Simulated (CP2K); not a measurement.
# A workflow on CH5B2N (SMILES NB1BC1), part 2 of 2

CP2K 2026.2.

## (7) Energy and forces at GFN2-xTB (run 6)

File molecule.xyz:

```xyz
9

N     -1.861968     2.644677    -1.804208
B      0.202930     0.282530    -0.364260
B      1.209190    -0.840280    -0.002640
C     -0.081120    -0.774080     0.832740
H     -1.727628     3.017867    -2.730218
H     -2.679428     3.028947    -1.355838
H      2.273100    -1.172960     0.338210
H     -1.077300    -1.123800     0.581830
H      0.025400    -0.811050     1.912470
```

File job.inp:

```
&GLOBAL
  PROJECT_NAME job
  RUN_TYPE ENERGY_FORCE
  PRINT_LEVEL MEDIUM
&END

&FORCE_EVAL
  METHOD QUICKSTEP
  &DFT
    ! Quickstep
    &QS
      METHOD XTB
      EPS_DEFAULT 1.0E-10
      &XTB
        GFN_TYPE TBLITE
        &TBLITE
          METHOD GFN2
        &END
        CHECK_ATOMIC_CHARGES F
      &END
    &END
    ! cluster boundary conditions
    &POISSON
      PERIODIC NONE
      POISSON_SOLVER ANALYTIC
    &END
    ! self-consistent field
    &SCF
      SCF_GUESS ATOMIC
      EPS_SCF 1.0E-06
      MAX_SCF 150
      ADDED_MOS 8
      &DIAGONALIZATION
        ALGORITHM STANDARD
      &END
      &MIXING
        METHOD DIRECT_P_MIXING
        ALPHA 0.4
      &END
      &SMEAR ON
        METHOD FERMI_DIRAC
        ELECTRONIC_TEMPERATURE [K] 300
      &END
    &END
    ! extra output
    &PRINT
      &MOMENTS
        PERIODIC F
        REFERENCE COM
        MAX_MOMENT 1
      &END
      &MO ON
        ENERGIES T
        OCCUPATION_NUMBERS T
        NDIGITS 6
        &EACH
          QS_SCF 0
        &END
        ADD_LAST NUMERIC
      &END
      &HIRSHFELD OFF
      &END
    &END
  &END
  &SUBSYS
    ! box in angstrom
    &CELL
      ABC 15 14.2 14.6
      PERIODIC NONE
    &END
    &TOPOLOGY
      COORD_FILE_NAME molecule.xyz
      COORD_FILE_FORMAT XYZ
      &CENTER_COORDINATES
      &END
    &END
  &END
  &PRINT
    &FORCES ON
    &END
  &END
&END
```

Run with:

```sh
$ OMP_NUM_THREADS=1 cp2k.psmp job.inp > job.out
```

Standard output:

```text
CP2K| version string:                                       CP2K version 2026.2
 CP2K| Input file name                                                   job.inp

 GLOBAL| Basis set file name                                           BASIS_SET
 GLOBAL| Potential file name                                           POTENTIAL
 GLOBAL| Coordinate file name                                       molecule.xyz
 GLOBAL| Method name                                                        CP2K
 GLOBAL| Project name                                                        job
 GLOBAL| Run type                                                   ENERGY_FORCE
 GLOBAL| FFT library                                                       FFTW3
 GLOBAL| Diagonalization library                                       ScaLAPACK
 GLOBAL| Global print level                                               MEDIUM
 GLOBAL| Total number of message passing processes                             1
 GLOBAL| Number of threads for this process                                    1
 GLOBAL| CPU model name                                                  UNKNOWN

 CELL| Volume [angstrom^3]:                                          3109.800000
 CELL| Vector a [angstrom]:      15.000     0.000     0.000   |a| =    15.000000
 CELL| Vector b [angstrom]:       0.000    14.200     0.000   |b| =    14.200000
 CELL| Vector c [angstrom]:       0.000     0.000    14.600   |c| =    14.600000
 CELL| Angle (b,c), alpha [degree]:                                    90.000000
 CELL| Angle (a,c), beta  [degree]:                                    90.000000
 CELL| Angle (a,b), gamma [degree]:                                    90.000000
 CELL| Numerically orthorhombic:                                             YES
 CELL| Periodicity                                                          NONE

 GENERATE|  Preliminary Number of Bonds generated:                             0
 GENERATE|  Achieved consistency in connectivity generation.

                  #####   #####        #     #   #     #       #
                 #     # #     #      #    ##### #     #   # #####  ####
                 #     # #           #       #   ###   #       #   #    #
                 #     #  #####     #        #   #  #  #   #   #   ######
                 #   # #       #   #         #   #   # #   #   #   #
                 #    #  #     #  #          #   #  #  # # #   #    #   #
                  #### #  #####  #           #   ###   ##  #   #     ###

                                   GFN2-xTB
                                 Version 0.0

 xTB| Parameter file                                             xTB1_parameters
 xTB| Basis expansion STO-NG                                                   6
 xTB| Basis expansion STO-NG for Hydrogen                                      4
 xTB| Repulsive pair potential accuracy                               0.1000E-09
 xTB| Repulsive enhancement factor                                      0.000000
 xTB| Halogen interaction potential                                            T
 xTB| Halogen interaction potential cutoff radius                         20.000
 xTB| Nonbonded interactions                                                   F
 xTB| vdW potential type:                                              DFTD3(BJ)
 xTB| D3 Dispersion: Parameter                                         dftd3.dat
 xTB| Huckel constants ks kp kd                        1.850     2.250     2.000
 xTB| Huckel constants ksp k2sh                                  2.080     2.850
 xTB| Mataga-Nishimoto exponent                                            2.000
 xTB| Repulsion potential exponent                                         1.500
 xTB| Coordination number scaling kcn(s) kcn(p) kc     0.006    -0.003    -0.005
 xTB| Electronegativity scaling                                           -0.007
 xTB| Halogen potential scaling kxr kx2                          1.300     0.440
 xTB| SCC mixer:                                                       AUTO
 xTB| tblite accuracy:                                                 1.000E+00
 xTB| tblite SCC mixer damping:                                            0.400
 xTB| tblite SCC mixer iterations:                                           250
 xTB| tblite SCC mixer memory:                                               250
 xTB| tblite SCC mixer solver:                                         GVD
 xTB| tblite SCC mixer omega0:                                         1.000E-02
 xTB| tblite SCC mixer min weight:                                     1.000E+00
 xTB| tblite SCC mixer max weight:                                     1.000E+05
 xTB| tblite SCC mixer weight factor:                                  1.000E-02

 ATOMIC KIND INFORMATION

  1. Atomic kind: N                                     Number of atoms:       1

     Orbital Basis Set                                                 N _STO-4G

       Number of orbital shell sets:                                           2
       Number of orbital shells:                                               2
       Number of primitive Cartesian functions:                                8
       Number of Cartesian basis functions:                                    4
       Number of spherical basis functions:                                    4
       Norm type:                                                              3

     AE Potential information for                                       Nitrogen
       Gaussian exponent of the core charge distribution:               3.555556
       Electronic configuration (s p d ...):                       2   3   0   0

[... 116 lines left out ...]
  Step     Update method      Time    Convergence         Total energy    Change
[... 126 lines left out ...]
   126 TBLite/Diag 0.40E+00    0.0     0.81985845        -9.5762131315 -7.07E-02
   127 TBLite/Diag 0.40E+00    0.0     0.49956232        -9.7487323397 -1.73E-01
   128 TBLite/Diag 0.40E+00    0.0     0.48512645        -9.5963526035  1.52E-01
   129 TBLite/Diag 0.40E+00    0.0     0.97514215        -9.2651797656  3.31E-01
   130 TBLite/Diag 0.40E+00    0.0     0.99439813        -9.5677624336 -3.03E-01
   131 TBLite/Diag 0.40E+00    0.0     0.06163982        -9.6135582439 -4.58E-02
   132 TBLite/Diag 0.40E+00    0.0     0.67455262        -9.6220278842 -8.47E-03
   133 TBLite/Diag 0.40E+00    0.0     0.70142260        -9.5822909305  3.97E-02
   134 TBLite/Diag 0.40E+00    0.0     0.80354892        -9.5184374725  6.39E-02
   135 TBLite/Diag 0.40E+00    0.0     0.80745867        -9.5761620523 -5.77E-02
   136 TBLite/Diag 0.40E+00    0.0     0.32949410        -9.7691964786 -1.93E-01
   137 TBLite/Diag 0.40E+00    0.0     0.28322957        -9.6283823962  1.41E-01
   138 TBLite/Diag 0.40E+00    0.0     0.90023345        -9.3302039316  2.98E-01
   139 TBLite/Diag 0.40E+00    0.0     0.95011049        -9.5698851668 -2.40E-01
   140 TBLite/Diag 0.40E+00    0.0     0.08939732        -9.6617272822 -9.18E-02
   141 TBLite/Diag 0.40E+00    0.0     0.48517399        -9.7163628887 -5.46E-02
   142 TBLite/Diag 0.40E+00    0.0     0.56025163        -9.5916723408  1.25E-01
   143 TBLite/Diag 0.40E+00    0.0     0.96023492        -9.2933559586  2.98E-01
   144 TBLite/Diag 0.40E+00    0.0     0.97353190        -9.5716394897 -2.78E-01
   145 TBLite/Diag 0.40E+00    0.0     0.07645236        -9.6520880679 -8.04E-02
   146 TBLite/Diag 0.40E+00    0.0     0.50370966        -9.7129257185 -6.08E-02
   147 TBLite/Diag 0.40E+00    0.0     0.56548764        -9.5933690996  1.20E-01
   148 TBLite/Diag 0.40E+00    0.0     0.92962001        -9.3387827920  2.55E-01
   149 TBLite/Diag 0.40E+00    0.0     0.94273725        -9.5743152386 -2.36E-01
   150 TBLite/Diag 0.40E+00    0.0     0.14058601        -9.6996185481 -1.25E-01

  Leaving inner SCF loop after reaching   150 steps.

  Core Hamiltonian energy:                                    -10.02663843198111
  Repulsive potential energy:                                   0.12803107551096
  Electrostatic energy:                                         0.20270717653203
  Self-consistent dispersion energy:                           -0.00249407874243
  Non-self consistent dispersion energy:                        0.00000039885629
  Correction for halogen bonding:                               0.00000000000000
  Electronic entropic energy:                                  -0.00122468829577
  Fermi energy:                                                -0.32267815062503

  Total energy:                                                -9.69961854812002
  Total energy (extrapolated to T->0):                         -9.69900620397214

 *******************************************************************************
 *   ___                                                                       *
 *  /   \                                                                      *
 * [ABORT]                                                                     *
 *  \___/     SCF run NOT converged. To continue the calculation regardless,   *
 *    |             please set the keyword IGNORE_CONVERGENCE_FAILURE.         *
 *  O/|                                                                        *
 * /| |                                                                        *
 * / \                                                            qs_scf.F:702 *
 *******************************************************************************

 ===== Routine Calling Stack =====

            4 scf_env_do_scf
            3 qs_energies
            2 qs_forces
            1 CP2K

Program received signal SIGABRT: Process abort signal.

Backtrace for this error:
#0  0x4787c8c6f957 in ???
#1  0x4787e9524cac in __pthread_kill_implementation
#2  0x4787e94cbfb7 in raise
#3  0x4787e94b5d37 in abort
#4  0x4787c9342d83 in ???
#5  0x4787c9344297 in ???
#6  0x4787ca2199ab in ???
#7  0x4787ca223c7b in ???
#8  0x4787ca09555b in ???
#9  0x4787c8f24d13 in ???
#10  0x4787c8d1a0cf in ???
#11  0x4787c95f745f in ???
#12  0x4787c95f9d0b in ???
#13  0x4787c8d10db3 in ???
#14  0x4787c8d0ef13 in ???
#15  0x4787e94b6573 in __libc_start_call_main
#16  0x4787e94b6657 in __libc_start_main_impl
#17  0x4787c8d0f06f in ???
#18  0xffffffffffffffff in ???
```

Wall time 0.4 s (1 thread of Arm Neoverse V2, shared host).

The iterations ended before the threshold was met.

## (8) Results

What follows sums up all 2 parts.

| quantity | value |
| --- | --- |
| run 1, GFN2-xTB: total energy | -10.00317 Eh |
| run 1, GFN2-xTB: dipole moment (from atomic charges alone) | 2.13 D |
| run 1, GFN2-xTB: HOMO energy | -8.80 eV |
| run 1, GFN2-xTB: LUMO energy | -6.10 eV |
| run 1, GFN2-xTB: HOMO–LUMO gap | 2.70 eV |
| run 1, GFN2-xTB: largest force on an atom | 0.017 eV/Å |
| run 2, GFN2-xTB: total energy | -9.95461 Eh |
| run 2, GFN2-xTB: dipole moment (from atomic charges alone) | 0.64 D |
| run 2, GFN2-xTB: HOMO energy | -9.40 eV |
| run 2, GFN2-xTB: LUMO energy | -6.91 eV |
| run 2, GFN2-xTB: HOMO–LUMO gap | 2.48 eV |
| run 2, GFN2-xTB: largest force on an atom | 4.818 eV/Å |
| run 3, GFN2-xTB: total energy | -9.88639 Eh |
| run 3, GFN2-xTB: dipole moment (from atomic charges alone) | 1.04 D |
| run 3, GFN2-xTB: HOMO energy | -8.97 eV |
| run 3, GFN2-xTB: LUMO energy | -7.51 eV |
| run 3, GFN2-xTB: HOMO–LUMO gap | 1.46 eV |
| run 3, GFN2-xTB: largest force on an atom | 4.027 eV/Å |
| run 4, GFN2-xTB: total energy | -9.83086 Eh |
| run 4, GFN2-xTB: dipole moment (from atomic charges alone) | 2.21 D |
| run 4, GFN2-xTB: HOMO energy | -8.53 eV |
| run 4, GFN2-xTB: LUMO energy | -7.93 eV |
| run 4, GFN2-xTB: HOMO–LUMO gap | 0.60 eV |
| run 4, GFN2-xTB: largest force on an atom | 2.700 eV/Å |
| run 5, GFN2-xTB: total energy | -9.79405 Eh |
| run 5, GFN2-xTB: dipole moment (from atomic charges alone) | 3.18 D |
| run 6, GFN2-xTB | no result (not converged) |

What this shows: The dipole (run 1, GFN2-xTB) comes from point charges on the atoms alone, without atomic dipoles, so it is partial. The dipole (run 2, GFN2-xTB) comes from point charges on the atoms alone, without atomic dipoles, so it is partial. The dipole (run 3, GFN2-xTB) comes from point charges on the atoms alone, without atomic dipoles, so it is partial. The dipole (run 4, GFN2-xTB) comes from point charges on the atoms alone, without atomic dipoles, so it is partial. The dipole (run 5, GFN2-xTB) comes from point charges on the atoms alone, without atomic dipoles, so it is partial. 1 of the 6 runs did not end normally.
